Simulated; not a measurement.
# BeRu: a trial structure relaxed, part 3 of 3

Aim: relax BeRu from this start, random cell with space group P-62m (No. 189), and see where it ends.

DFT PBE, scalar-relativistic, plane waves, PAW.

**4. A further run, with the input changed**

Input file input.yaml:

```yaml
crystal:
  lattice:
    - [4.6798378531, 0.0, 0.0]
    - [-2.3399189266, 4.0528584664, 0.0]
    - [0.0, 0.0, 3.6065632615]
  atoms:
    - { symbol: Be, position: [0.3185769588, 0.0, 0.5] }
    - { symbol: Be, position: [0.0, 0.3185769588, 0.5] }
    - { symbol: Be, position: [0.6814230412, 0.6814230412, 0.5] }
    - { symbol: Ru, position: [0.6616486552, 0.0, 0.0] }
    - { symbol: Ru, position: [0.3383513448, 0.3383513448, 0.0] }
    - { symbol: Ru, position: [0.0, 0.6616486552, 0.0] }
basis:
  ecutwfc: 420
  xc_grid: 4
  precision: f64
kpoints:
  mp_grid: { grid: [12, 12, 10] }
hamiltonian:
  xc: pbe
scf:
  occupations: { method: gaussian, width: 0.1 }
  convergence: { dr2_threshold: 0.0001 }
  eigensolver: { kind: davidson }
output:
  forces: true
  eigenvalues: true
  stress: true
```

The run is started by

```
> dft run input.yaml --threads 1 --pin off --max-ram 2560MiB --backend cpu --events-out ev --progress --plain --runs-dir out
```

Standard output, shortened:

```text
Warning: scf.convergence.dr2_threshold = 1e-4 eV is looser than this run's default, which is 1e-7 eV or tighter. The error in the forces grows as the threshold's square root, so leave the key out unless less accurate forces are enough
Warning: output.stress: scf.convergence.dr2_threshold = 1e-4 eV is looser than the 6e-10 eV advised for a printed stress (1e-10 eV for each atom of the cell: 6). What an SCF threshold leaves in a stress goes as its square root, and in the free energy as the threshold itself, and one [...]
Warning: RAYON_NUM_THREADS=1 ignored (pool sized by the plan → 1); use --threads N
[...]
Pseudopotentials: kind: paw
[...]
Free energy (F): -17914.577824 eV
[...]
E sigma→0 (E₀):  -17914.564996 eV
Entropy (-TS):   -0.025656 eV (-4.276 meV/atom)
Fermi energy:    15.958864 eV
[...]
--- Forces (eV/Å), atoms counted from 1 ---
  atom   1  Be    -0.00231327    -0.00000000     0.00000000
  atom   2  Be     0.00115663    -0.00200335     0.00000000
  atom   3  Be     0.00115663     0.00200335     0.00000000
  atom   4  Ru    -0.00146494    -0.00000000     0.00000000
  atom   5  Ru     0.00073247     0.00126867     0.00000000
  atom   6  Ru     0.00073247    -0.00126867     0.00000000
[...]
--- Stress (GPa, compression-positive) ---
       -0.008903       0.000000       0.000000
        0.000000      -0.008903       0.000000
        0.000000       0.000000      -0.025915
  P = ⅓ Tr σ = -0.0146 GPa (-0.146 kbar)
--- Band table (eV; the first three rows and the last of 114) ---
[...]
```

Run time: 56 s. Hardware: 1 thread of Intel Xeon Platinum 8259CL at 2.50GHz (Skylake/Cascade Lake), shared host; peak memory 0.49 GiB.

**5. Checking the result**

This run ends as converged, with warnings (force scf threshold loose, stress scf threshold loose). Its log warns: «scf.convergence.dr2_threshold = 1e-4 eV is looser than this run's default, which is 1e-7 eV or tighter. The error in the forces grows as the threshold's square root ...»

The threshold asked is loose, but the program put off the close and ended at dr2 = 8.3e-9, so little accuracy was lost here.

The way back: delete scf.convergence.dr2_threshold (the default then holds).

```
    run     ending  energy change  pressure (GPa)  gap (eV)  force (eV/Å)  cycles     time
 step 3  converged              0             0.0      0.00          0.00       -  3.9 min
altered  converged   0.0 meV/atom             0.0      0.00          0.00       6     56 s
```

Changing the numerical grids, arithmetic precision, convergence setting and solver leaves the energy as it was (0.0 meV/atom).

**6. Results**

What follows sums up all 3 parts. Changes of volume or cell count from the first structure of part 1.

Formation energies count from the elements, computed with the same settings in runs not shown here.

```
                          quantity                                                                       value
                              cell  a = 4.680 Å, b = 4.680 Å, c = 3.607 Å, α = 90.00°, β = 90.00°, γ = 120.00°
                       space group                                                             P-62m (No. 189)
                            volume                                                               11.40 Å³/atom
                   gap on the mesh                                                                none (metal)
formation energy from the elements                                                              -0.033 eV/atom
```

In words: The space group stayed P-62m, and from the first guess the volume went from 12.45 to 11.40 Å³/atom. With -0.03 eV/atom it lies under the elements, which doesn't yet make it stable against other compounds of them.
